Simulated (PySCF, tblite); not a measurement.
# C6H10AsGa: geometry, infrared bands and NMR shifts

Wanted: the infrared bands and NMR shifts of C6H10AsGa (`C#[C][Ga@@H-]([AsH3+])[C]#CCC`), by calculation.

The runs use tblite 0.8.0 and PySCF 2.14.0, with density-fitted response routines of our own; the level of theory stands in each step. All values are computed, except where a source is named. Atoms count from 0, in the outputs and in this text.

**1. Starting geometry**

18 atoms, charge 0, multiplicity 1; geometry from: force field or distance geometry start.

Bonds of the start (Å): C0–C1 1.20, C1–Ga2 1.96, Ga2–As3 2.45, Ga2–C4 1.96, C4–C5 1.21, C5–C6 1.46, C6–C7 1.53, C0–H8 1.06, Ga2–H9 1.60, As3–H10 1.55, As3–H11 1.57, As3–H12 1.57, C6–H13 1.11, C6–H14 1.11, C7–H15 1.12, C7–H16 1.11, C7–H17 1.10.

**2. Optimising the geometry with GFN2-xTB**

The job: settings as JSON, then the geometry in Å.

```
{"job": {"kind": "relax", "xc": "GFN2-xTB", "basis": "xTB"}, "charge": 0, "multiplicity": 1}
C      2.023200     0.196300    -3.699100
C      1.943000    -0.066000    -2.535300
Ga     1.848700    -0.507500    -0.627200
As     2.783400     1.346400     0.669100
C     -0.025700    -0.753500    -0.123700
C     -1.184200    -0.900200     0.178100
C     -2.583600    -1.074200     0.557600
C     -3.045200     0.085500     1.438300
H      2.078100     0.432900    -4.726800
H      2.659000    -1.856600    -0.331500
H      3.280800     2.445700    -0.307100
H      1.664700     1.908100     1.613600
H      3.971200     0.796200     1.540600
H     -3.201800    -1.127200    -0.360100
H     -2.694900    -2.022800     1.121100
H     -4.118400    -0.069300     1.724500
H     -2.960700     1.044700     0.885600
H     -2.446600     0.127800     2.364000
```

The run is started by

```bash
> OMP_NUM_THREADS=1 python probes_run.py task.json out
```

The driver reads the jobs from task.json and runs them one after another.

Output:

```text
step      E/eV     max force
  0    -579.33610    1.759
  1    -579.44258    3.355
  2    -579.73322    1.465
  3    -580.05460    1.309
  4    -580.20295    2.547
  5    -580.25248    3.027
  6    -580.33812    0.484
  7    -580.35641    0.308
  8    -580.37125    0.339
  9    -580.38269    0.267
 10    -580.39781    0.288
 11    -580.41100    0.279
 12    -580.42124    0.324
 13    -580.42869    0.271
 14    -580.43604    0.204
 15    -580.44346    0.194
 16    -580.45057    0.244
 17    -580.45677    0.244
 18    -580.46116    0.167
 19    -580.46384    0.161
 20    -580.46540    0.163
 21    -580.46632    0.115
 22    -580.46683    0.051
 23    -580.46706    0.031
 24    -580.46719    0.043
 25    -580.46737    0.053
 26    -580.46763    0.054
 27    -580.46789    0.041
 28    -580.46811    0.044
 29    -580.46830    0.043
 30    -580.46854    0.053
 31    -580.46890    0.067
 32    -580.46930    0.062
 33    -580.46962    0.047
 34    -580.46990    0.050
 35    -580.47022    0.046
 36    -580.47064    0.055
 37    -580.47105    0.056
 38    -580.47136    0.041
 39    -580.47159    0.038
 40    -580.47185    0.056
 41    -580.47219    0.071
 42    -580.47254    0.067
 43    -580.47282    0.043
 44    -580.47301    0.042
 45    -580.47317    0.036
 46    -580.47336    0.055
 47    -580.47361    0.060
 48    -580.47391    0.050
 49    -580.47423    0.065
 50    -580.47453    0.064
 51    -580.47482    0.054
 52    -580.47511    0.043
 53    -580.47543    0.051
 54    -580.47573    0.051
 55    -580.47596    0.043
 56    -580.47610    0.041
 57    -580.47623    0.043
 58    -580.47641    0.045
 59    -580.47667    0.045
 60    -580.47700    0.048
 61    -580.47730    0.039
 62    -580.47755    0.052
 63    -580.47775    0.071
 64    -580.47792    0.048
 65    -580.47812    0.023
 66    -580.47827    0.030
 67    -580.47848    0.031
 68    -580.47868    0.040
 69    -580.47890    0.042
 70    -580.47909    0.029
 71    -580.47925    0.023
 72    -580.47936    0.033
 73    -580.47946    0.047
 74    -580.47965    0.052
 75    -580.47988    0.040
 76    -580.48007    0.035
 77    -580.48018    0.020
 78    -580.48024    0.029
 79    -580.48029    0.036
 80    -580.48036    0.031
 81    -580.48046    0.033
 82    -580.48054    0.023
 83    -580.48060    0.018
 84    -580.48064    0.021
 85    -580.48069    0.021
 86    -580.48075    0.023
 87    -580.48080    0.017
 88    -580.48085    0.017
 89    -580.48089    0.017
 90    -580.48094    0.019
 91    -580.48100    0.017
 92    -580.48106    0.022
 93    -580.48113    0.020
 94    -580.48119    0.018
 95    -580.48126    0.022
 96    -580.48134    0.031
 97    -580.48143    0.037
 98    -580.48153    0.031
 99    -580.48163    0.026
100    -580.48173    0.027
101    -580.48182    0.022
102    -580.48188    0.018
103    -580.48192    0.015
104    -580.48194    0.009
```

Relaxation path: (not every step is listed)

| step | energy from step 0 (eV) | largest force (eV/Å) |
| --- | --- | --- |
| 0 | 0.0000 | 1.7593 |
| 1 | -0.1065 | 3.3553 |
| 2 | -0.3971 | 1.4654 |
| 3 | -0.7185 | 1.3089 |
| 4 | -0.8668 | 2.5471 |
| 5 | -0.9164 | 3.0268 |
| 6 | -1.0020 | 0.4839 |
| 7 | -1.0203 | 0.3081 |
| 8 | -1.0352 | 0.3391 |
| 17 | -1.1207 | 0.2440 |
| 26 | -1.1315 | 0.0537 |
| 35 | -1.1341 | 0.0459 |
| 44 | -1.1369 | 0.0421 |
| 53 | -1.1393 | 0.0511 |
| 62 | -1.1414 | 0.0522 |
| 71 | -1.1431 | 0.0226 |
| 80 | -1.1443 | 0.0310 |
| 89 | -1.1448 | 0.0167 |
| 98 | -1.1454 | 0.0307 |
| 99 | -1.1455 | 0.0261 |
| 100 | -1.1456 | 0.0267 |
| 101 | -1.1457 | 0.0223 |
| 102 | -1.1458 | 0.0181 |
| 103 | -1.1458 | 0.0149 |
| 104 | -1.1458 | 0.0090 |

Distances of close pairs at the start and the end, largest changes first:

| bond | before (Å) | after (Å) | change (Å) |
| --- | --- | --- | --- |
| Ga2–As3 | 2.448 | 2.847 | +0.400 |
| As3–H12 | 1.573 | 1.493 | -0.080 |
| As3–H11 | 1.568 | 1.498 | -0.071 |
| As3–H10 | 1.552 | 1.494 | -0.058 |
| Ga2–H9 | 1.601 | 1.561 | -0.041 |
| C7–H15 | 1.121 | 1.088 | -0.033 |
| C7–H16 | 1.110 | 1.088 | -0.022 |
| C7–H17 | 1.103 | 1.088 | -0.015 |

The next job starts from the end point, and lists it.

**3. Vibrational analysis with GFN2-xTB**

The job: settings as JSON, then the geometry in Å.

```
{"job": {"kind": "ir", "xc": "GFN2-xTB", "basis": "xTB"}, "charge": 0, "multiplicity": 1}
C      2.234814     0.279128    -3.778562
C      2.018222    -0.168061    -2.676617
Ga     1.664819    -0.962396    -0.922618
As     2.436259     1.326928     0.584214
C     -0.164958    -1.082307    -0.269655
C     -1.306677    -1.111958     0.137176
C     -2.666783    -1.112663     0.645806
C     -2.943399     0.141674     1.476791
H      2.424783     0.677426    -4.737955
H      2.786020    -1.841475    -0.285583
H      3.163350     2.495881     0.003919
H      1.918471     2.189044     1.693872
H      3.635242     0.986560     1.405625
H     -3.358929    -1.160266    -0.200414
H     -2.818200    -2.006257     1.259261
H     -3.966738     0.130224     1.846375
H     -2.799799     1.035824     0.873373
H     -2.265256     0.189011     2.326671
```

Output:

```text
mode    cm-1     km/mol
  1     -49.4      0.77
  2     -35.7      1.70
  3      10.3      0.04
  4      24.3      0.35
  5      39.3      0.89
  6      51.2      0.56
  7      64.3      0.70
  8      95.2      2.28
  9     117.2     11.82
 10     120.4      3.49
 11     179.6     14.88
 12     192.3      3.51
 13     204.4     23.20
 14     236.9     42.51
 15     326.9      2.88
 16     345.0     28.91
 17     437.9    246.18
 18     449.0     74.96
 19     497.3     28.33
 20     584.8    224.94
 21     679.2     38.07
 22     679.9     47.38
 23     810.1      6.72
 24     931.8      1.06
 25     955.2    410.56
 26    1007.1     94.70
 27    1018.1    101.79
 28    1069.2      0.33
 29    1077.3      3.36
 30    1085.3      2.01
 31    1226.0      0.31
 32    1309.0      3.68
 33    1408.2      0.68
 34    1450.0      0.87
 35    1495.2      3.74
 36    1502.0      3.26
 37    1637.9    407.65
 38    1939.6    645.55
 39    1965.8    625.67
 40    1982.3    375.45
 41    2137.0     28.40
 42    2249.9    177.79
 43    2940.4     23.19
 44    2955.2     36.12
 45    3030.5     55.32
 46    3031.2     39.35
 47    3036.5     21.25
 48    3309.9      5.47
```

The strongest bands and the atoms that carry them (share of the mass-weighted mode):

| cm⁻¹ | km/mol | atoms |
| --- | --- | --- |
| 438 | 246.2 | H9 83 % |
| 585 | 224.9 | H9 92 % |
| 955 | 410.6 | H11 33 %, H10 32 %, H12 31 % |
| 1638 | 407.6 | H9 98 % |
| 1940 | 645.5 | H11 97 % |
| 1966 | 625.7 | H10 84 %, H12 14 % |
| 1982 | 375.4 | H12 84 %, H10 14 % |
| 2250 | 177.8 | C5 55 %, C4 44 % |

**4. Shielding tensors: PBE0/pcSseg-1**

The job, as its differences from that of step 3:

```diff
@@ -1,2 +1,2 @@
-{"job": {"kind": "ir", "xc": "GFN2-xTB", "basis": "xTB"}, "charge": 0, "multiplicity": 1}
+{"job": {"kind": "nmr", "xc": "PBE0", "basis": "pcSseg-1"}, "charge": 0, "multiplicity": 1}
 C      2.234814     0.279128    -3.778562
```

Method: GIAO PBE0/pcSseg-1 NMR shielding, non-relativistic, gas phase.

Output:

```text
coarse grid: 70552 points
cycle   1  E = -4393.8062037066  dE = -7.176e-01  |g| = 1.301e+00  |ddm| = 4.342e+00
cycle   2  E = -4393.7382494362  dE =  6.795e-02  |g| = 1.392e+00  |ddm| = 2.032e+00
cycle   3  E = -4393.9612744667  dE = -2.230e-01  |g| = 1.586e-01  |ddm| = 1.234e+00
cycle   4  E = -4393.9632122079  dE = -1.938e-03  |g| = 7.941e-02  |ddm| = 1.540e-01
cycle   5  E = -4393.9643284186  dE = -1.116e-03  |g| = 3.487e-02  |ddm| = 7.234e-02
cycle   6  E = -4393.9646234628  dE = -2.950e-04  |g| = 4.053e-03  |ddm| = 2.516e-02
cycle   7  E = -4393.9646265020  dE = -3.039e-06  |g| = 1.025e-03  |ddm| = 4.666e-03
final grid: 147336 points
cycle   8  E = -4393.9646692533  dE =  7.281e-08  |g| = 1.290e-03  |ddm| = 3.237e-03
cycle   9  E = -4393.9646686047  dE =  6.486e-07  |g| = 2.094e-03  |ddm| = 2.964e-03
cycle  10  E = -4393.9646696339  dE = -1.029e-06  |g| = 4.992e-04  |ddm| = 1.720e-03
cycle  11  E = -4393.9646696957  dE = -6.180e-08  |g| = 5.242e-05  |ddm| = 3.638e-04
cycle  12  E = -4393.9646696962  dE = -4.866e-10  |g| = 2.360e-05  |ddm| = 5.422e-05
converged SCF energy = -4393.9646696962

GIAO shielding tensors (ppm)
atom      isotropic    diamagn.    paramagn.     s11        s22        s33       span
  0 C       83.439     260.369    -176.929     -1.582      0.591    251.309    252.891
  1 C       89.270     264.236    -174.966    -11.899     -8.798    288.508    300.407
  2 Ga    1522.212    2635.151   -1112.939   1453.135   1506.201   1607.301    154.165
  3 As    1914.779    2875.304    -960.525   1871.970   1909.279   1963.087     91.117
  4 C       94.250     265.956    -171.706      9.099     12.528    261.124    252.025
  5 C       67.033     271.290    -204.257    -39.129    -27.542    267.770    306.899
  6 C      169.830     251.130     -81.300    159.476    168.504    181.511     22.035
  7 C      169.769     247.984     -78.215    157.405    165.518    186.385     28.980
  8 H       29.862      33.155      -3.293     24.485     24.580     40.521     16.036
  9 H       26.622      26.689      -0.067     20.284     22.205     37.377     17.093
 10 H       28.833      28.135       0.697     21.646     22.696     42.156     20.510
 11 H       28.685      29.253      -0.568     21.575     22.441     42.039     20.464
 12 H       28.909      28.060       0.849     21.971     22.689     42.067     20.096
 13 H       29.314      29.227       0.087     23.993     28.418     35.531     11.538
 14 H       29.352      28.445       0.907     24.015     28.359     35.682     11.667
 15 H       30.616      27.463       3.153     26.012     27.559     38.276     12.264
 16 H       30.428      31.704      -1.276     26.822     29.280     35.182      8.360
 17 H       30.489      31.268      -0.779     26.837     29.293     35.337      8.500
```

Wall time 83 s (1 thread of Arm Neoverse V1, shared host); peak memory 1.1 GiB.

Shifts follow as δ = σ(reference) − σ, with reference shieldings (ppm) from runs at the same level and on the same kind of geometry: ¹H TMS 31.72, ¹³C TMS 186.9, ⁷⁵As AsH3 1989. The references are single molecules in the gas phase. Shifts against hydride references such as AlH4− lie on their own scale. Atoms listed in one row are averaged.

| atoms | environment | σ (ppm) | δ (ppm) |
| --- | --- | --- | --- |
| C5 | alkyne carbon | 67.0 | 119.9 |
| C0 | terminal alkyne carbon | 83.4 | 103.5 |
| C1 | alkyne carbon | 89.3 | 97.7 |
| C4 | alkyne carbon | 94.3 | 92.7 |
| C7 | methyl carbon | 169.8 | 17.2 |
| C6 | propargylic sp3 CH2 | 169.8 | 17.1 |
| H9 | hydrogen on a Ga bonded to 2 C, As | 26.62 | 5.10 |
| H10, H11, H12 | hydrogen on an arsenic bonded to Ga | 28.81 | 2.91 |
| H13 | hydrogen on a propargylic sp3 CH2 | 29.31 | 2.40 |
| H14 | hydrogen on a propargylic sp3 CH2 | 29.35 | 2.36 |
| H8 | hydrogen on a terminal alkyne carbon | 29.86 | 1.86 |
| H15, H16, H17 | hydrogen on a methyl carbon | 30.51 | 1.21 |
| Ga2 | Ga bonded to 2 C, As, H | 1522 | – |
| As3 | arsenic bonded to Ga, 3 H | 1915 | 74 |

The run also stored atomic charges by several schemes (e):

| atoms | Mulliken | IAO | Hirshfeld | ESP fit |
| --- | --- | --- | --- | --- |
| C0 | -0.26 | -0.22 | -0.12 | -0.29 |
| C1 | -0.23 | -0.31 | -0.21 | -0.38 |
| Ga2 | 0.83 | 0.52 | 0.37 | 0.92 |
| As3 | -0.17 | 0.25 | 0.23 | 0.04 |
| C4 | -0.49 | -0.36 | -0.24 | -0.55 |
| C5 | -0.05 | -0.02 | -0.04 | -0.04 |
| C6 | -0.20 | -0.27 | -0.05 | 0.21 |
| C7 | -0.28 | -0.41 | -0.11 | -0.29 |

Mayer bond orders: C0–C1 2.66, C1–Ga2 0.74, Ga2–As3 0.19, Ga2–C4 0.81, C4–C5 2.66, C5–C6 1.07, C6–C7 1.06.

Orbitals, density, ELF and potential are computed afterwards from the orbital file.

Frontier orbitals at PBE0/pcSseg-1, with the share of their density that lies nearest to each atom:

| orbital | energy (eV) | lies on |
| --- | --- | --- |
| HOMO | -7.23 | C4, C5 about 40 % each |
| LUMO | -1.10 | Ga2 31 %; H11 13 %; As3 13 % |

ELF in a plane through or near 5 of the atoms.

Ten even steps from '0' (0.00) to '9' (1.00):
```
0000000000000000000000000000
0000000000000000000000000000
0000000000121000000000000000
0000000002899400000000000000
0000002314999810000000000000
0000079984799610000100000000
0000089992265100002651000000
0000048873464000002762341000
0000000247773000014647998000
0000000002210001016529999000
0000012210000133101556996000
0000256665200234300220000000
0001367876400123201883000000
0001462586400011002998100000
0002783475300000000783000000
0001686553100000000000000000
0000011110000000000000000000
0000000000000000000000000000
0000000000000000000000000000
0000000000000000000000000000
```
The map spans 13.8 Å across and 11.3 Å up, centred on the molecule. Atoms in the plane (x, y in Å): C0 (-3.6, -2.3), C7 (3.2, 0.4), H10 (-3.2, 2.2), H11 (-1.3, 3.1), H15 (4.3, 0.4).

log10 of the density (e/Å³) in the same plane.

Ten even steps from '0' (-4.0) to '9' (1.2):
```
0000000000000000000000000000
0000000001111000000000000000
0000001122333110000000000000
0000012334554320000000000000
0000134555676431000000000000
0001245777776431012332210000
0001246777765431134554321000
0001245677765432245665543100
0000134556654333356777754200
0000123445544444456898864210
0001334554444444556777654200
0013455665544445555665432100
0023567776543444445665421000
0124578876543333344554310000
0124678775432222223443210000
0023566654321000001221000000
0002344433210000000000000000
0000122221000000000000000000
0000000000000000000000000000
0000000000000000000000000000
```
The map spans 13.8 Å across and 11.3 Å up, centred on the molecule. Atoms in the plane (x, y in Å): C0 (-3.6, -2.3), C7 (3.2, 0.4), H10 (-3.2, 2.2), H11 (-1.3, 3.1), H15 (4.3, 0.4).

On the surface of density 0.002 e/bohr³ the electrostatic potential runs from -1.23 V near C4 to 1.30 V near Ga2.

**5. Outcome**

```
                                                              quantity                                     value
                             strongest single infrared mode (GFN2-xTB)                     1940 cm⁻¹, 646 km/mol
                                          zero-point energy (GFN2-xTB)                             74.2 kcal/mol
                                ¹³C shifts against TMS (PBE0/pcSseg-1)  119.9, 103.5, 97.7, 92.7, 17.2, 17.1 ppm
¹H shifts against TMS (PBE0/pcSseg-1, means over atoms taken as alike)    5.10, 2.91, 2.40, 2.36, 1.86, 1.21 ppm
                              ⁷⁵As shifts against AsH3 (PBE0/pcSseg-1)                                    74 ppm
                                      shieldings of Ga (PBE0/pcSseg-1)                            Ga2 1522.2 ppm
                                 surface potential, least and greatest                        -1.23 V and 1.30 V
```

What this shows: Over 104 steps the energy fell by 1.146 eV; of the close pairs, Ga2–As3 changed most, 2.448 to 2.847 Å. The lowest mode is imaginary (49i cm⁻¹), so the xTB geometry is not a minimum. The strongest single mode, at 1940 cm⁻¹, moves mainly H11. Unscaled tight-binding wavenumbers are off by several per cent, some by more. Its intensities can rank the bands wrongly. At PBE0/pcSseg-1, counted by nearest atom on the grid, the HOMO lies on C4, C5 about 40 % each, the LUMO on Ga2 31 %; H11 13 %. Spin-orbit coupling is left out, which matters for shieldings and couplings at and beside the heavy atoms.
